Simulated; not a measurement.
# Al2CdS4: one candidate structure

Where does Al2CdS4 go from the start given, structure listed in a database for this formula (Fd-3m, No. 227)?

Program: an electronic-structure code. Level of theory: DFT PBEsol, scalar-relativistic, plane waves, PAW. These are calculated values, not measurements.

### 1 Starting point

Symmetry: Fd-3m, No. 227, cubic system. The conventional cell has a = 10.278 Å, b = 10.278 Å, c = 10.278 Å, α = 90.00°, β = 90.00°, γ = 90.00°. Al (site symmetry -3m) has 6 S at 2.43 Å in its first shell of neighbours. Cd (site symmetry -43m) has 4 S at 2.48 Å in its first shell of neighbours. Around S (site symmetry 3m) lie 3 Al at 2.43 Å and 1 Cd at 2.48 Å.

Structure file:

```
Al Cd S
1.0
     0.00000    5.13898    5.13898
     5.13898    0.00000    5.13898
     5.13898    5.13898    0.00000
Al Cd S
4 2 8
Cartesian
  1.2847 1.2847 1.2847
  1.2847 3.8542 3.8542
  3.8542 1.2847 3.8542
  3.8542 3.8542 1.2847
  7.7085 7.7085 7.7085
  5.1390 5.1390 5.1390
  6.5724 6.5724 3.7055
  6.2750 9.1419 6.2750
  6.5724 3.7055 6.5724
  6.2750 6.2750 9.1419
  9.1419 6.2750 6.2750
  9.1419 9.1419 9.1419
  3.7055 6.5724 6.5724
  3.7055 3.7055 3.7055
```

(A quick probe on a coarse mesh, which set the mesh and smearing, is not shown.)

### 3 Full relaxation

File input.yaml:

```yaml
crystal:
  lattice:
    - [0.0, 5.1389763613, 5.1389763613]
    - [5.1389763613, 0.0, 5.1389763613]
    - [5.1389763613, 5.1389763613, 0.0]
  atoms:
    - { symbol: Al, position: [0.125, 0.125, 0.125] }
    - { symbol: Al, position: [0.625, 0.125, 0.125] }
    - { symbol: Al, position: [0.125, 0.625, 0.125] }
    - { symbol: Al, position: [0.125, 0.125, 0.625] }
    - { symbol: Cd, position: [0.75, 0.75, 0.75] }
    - { symbol: Cd, position: [0.5, 0.5, 0.5] }
    - { symbol: S, position: [0.36052987, 0.36052987, 0.91841039] }
    - { symbol: S, position: [0.88947013, 0.33158961, 0.88947013] }
    - { symbol: S, position: [0.36052987, 0.91841039, 0.36052987] }
    - { symbol: S, position: [0.88947013, 0.88947013, 0.33158961] }
    - { symbol: S, position: [0.33158961, 0.88947013, 0.88947013] }
    - { symbol: S, position: [0.88947013, 0.88947013, 0.88947013] }
    - { symbol: S, position: [0.91841039, 0.36052987, 0.36052987] }
    - { symbol: S, position: [0.36052987, 0.36052987, 0.36052987] }
basis:
  ecutwfc: 420
kpoints:
  mp_grid: { grid: [6, 6, 6] }
hamiltonian:
  xc: pbesol
scf:
  occupations: { method: gaussian, width: 0.02 }
output:
  forces: true
  stress: true
  eigenvalues: true
relax:
  adjacent_minimum: "off"
  f_tol: 0.01
  max_steps: 80
  cell: { stress_tol: 0.05 }
```

Command:

```bash
$ dft run input.yaml --threads 1 --pin off --max-ram 2560MiB --backend cpu --events-out ev --progress --plain --runs-dir out
```

Q: Predict the outcome of this session.

**Answer**, as computed:

Formation energies count from the elements, computed with the same settings in runs not shown here.

```
                          quantity                                                                         value
               cell (conventional)  a = 10.248 Å, b = 10.248 Å, c = 10.248 Å, α = 90.00°, β = 90.00°, γ = 90.00°
                       space group                                                               Fd-3m (No. 227)
                            volume                                                                 19.22 Å³/atom
                   gap on the mesh                                                                       2.50 eV
formation energy from the elements                                                                -1.007 eV/atom
```

In words: The space group stayed Fd-3m, and from the first guess the volume went from 19.39 to 19.22 Å³/atom. With -1.01 eV/atom it lies under the elements, which doesn't yet make it stable against other compounds of them.

These are semilocal Kohn-Sham gaps, which aren't the measured quantity. Such gaps usually fall short of the measured ones.

Wall time of the runs with 14 atoms in the input: PBEsol single point, 6.3 s; PBEsol cell relaxation, 59 s. They ran on one thread of Intel Xeon Platinum 8488C (Sapphire Rapids). The times give a sense of scale, and aren't a controlled comparison. The hosts were shared with other jobs. The program was a development build.
